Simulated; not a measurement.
**Time against size: CCSD(T), acene series in def2-svp, on 1 × H100**

The runs below are of the program on a node with eight NVIDIA H100 80GB cards and 96 AMD EPYC 7R13 cores, one at a time and with no other job on the machine; times are wall-clock times from launch to exit. Times and memory are rounded to two significant figures, and ratios are formed from the unrounded values. A row is a single run, so small differences between rows aren't established. Precision is the program's default, which can work at lower precision in parts of a run. Card memory is the largest of readings taken every 0.4 s, so short peaks can be missed, and it isn't given for runs under about 3 s. It shows what a run took, which needn't be the least that it can run in: the program holds more work at once where threads and free memory allow. The program fits or factors the two-electron integrals of a Gaussian basis by default. It has two schemes, and a run can build a set of factors by either or by both: the log gives each set's size, with a bound on the integrals' error for one scheme and none for the other.

The smallest member is C6H6 (acene series). Its input:

```yaml
crystal:
  periodic: [false, false, false]
  atoms:
    - { symbol: C, position_ang: [0.0000, 0.7050, 0.0000] }
    - { symbol: H, position_ang: [-0.9439, 1.2500, 0.0000] }
    - { symbol: C, position_ang: [0.0000, -0.7050, 0.0000] }
    - { symbol: H, position_ang: [-0.9439, -1.2500, 0.0000] }
    - { symbol: C, position_ang: [1.2211, 1.4100, 0.0000] }
    - { symbol: H, position_ang: [1.2211, 2.5000, 0.0000] }
    - { symbol: C, position_ang: [1.2211, -1.4100, 0.0000] }
    - { symbol: H, position_ang: [1.2211, -2.5000, 0.0000] }
    - { symbol: C, position_ang: [2.4422, 0.7050, 0.0000] }
    - { symbol: H, position_ang: [3.3861, 1.2500, 0.0000] }
    - { symbol: C, position_ang: [2.4422, -0.7050, 0.0000] }
    - { symbol: H, position_ang: [3.3861, -1.2500, 0.0000] }
basis:
  gaussian: { orbitals: def2-svp }
correlation: { method: ccsd_t }
```

Command, without the flags for output files and display:

```bash
dft run input.yaml --backend cuda --devices 1
```

```
formula  electrons  basis functions              integral factors  SCF iterations  threads  wall time  stage clocks  of them the mean-field stage  outside them  CPU time  host memory (GiB)  fullest card (GiB)                    remarks
   C6H6         42              114  1188 (error up to 1.5e-3 eV)              21       96      1.9 s        0.87 s                        0.62 s         1.1 s      27 s               0.79                      restricted state unstable
  C10H8         68              180  1870 (error up to 1.5e-3 eV)              23       96      2.9 s         1.8 s                        0.94 s         1.1 s      46 s               0.94                      restricted state unstable
 C14H10         94              246  2556 (error up to 1.6e-3 eV)             109       96      7.5 s         6.4 s                         3.5 s         1.2 s   3.4 min                1.3                  13     unrestricted follow-up
 C18H12        120              312  3239 (error up to 1.6e-3 eV)             114       96       17 s          16 s                         5.9 s         1.4 s   5.0 min                2.2                  26     unrestricted follow-up
```

The stage clocks are the program's own, summed: the mean-field stage and the correlated steps. The mean-field stage is one clock over all work up to the reference state: integrals, SCF, tests for a lower state where a run makes them, the wait for a card to open. The correlated steps include the solver's set-up, and in some runs a step that the program's clock calls full_ci_increment. Outside lie the rest of start-up and exit.

SCF iterations count the mean-field evaluations that the program logged over all starts and steps, those after a first convergence included. Correlated methods freeze the cores.

«unrestricted follow-up»: the restricted mean field was unstable, and the run also converged an unrestricted one, which adds iterations and time; MP2 and CCSD(T) stand on the restricted one. A row without this remark may not have been tested. «restricted state unstable»: the stability test found that unrestricted orbitals would lower the mean field; the run kept the restricted one. A row without this remark may not have been tested.

Of the smallest member's 1.9 s, 1.1 s lies outside the stage clocks, so the wall time grows less with size than the clocked work: from 114 to 312 basis functions the wall time changes by a factor of 8.8, and the time on the stage clocks by 18. The smallest member has under 2 s on the stage clocks, so these factors are rough.

From 114 to 312 basis functions the correlated steps go from 0.25 s to 9.9 s, and the mean-field stage from 0.62 s to 5.9 s.

In 3 of these rows the mean-field stage takes more than half of the clocked time, so the total doesn't show how the correlated steps alone grow.

Q: How long does the member with 378 basis functions take (C22H14)?

A: 42 s, in 128 SCF iterations, with 3.8 GiB of host memory and 47 GiB on the fullest card. The mean-field stage takes 8.3 s, the correlated steps 31 s, of them CCSD cycles 5.8 s and (T) 23 s. Remarks: unrestricted follow-up.
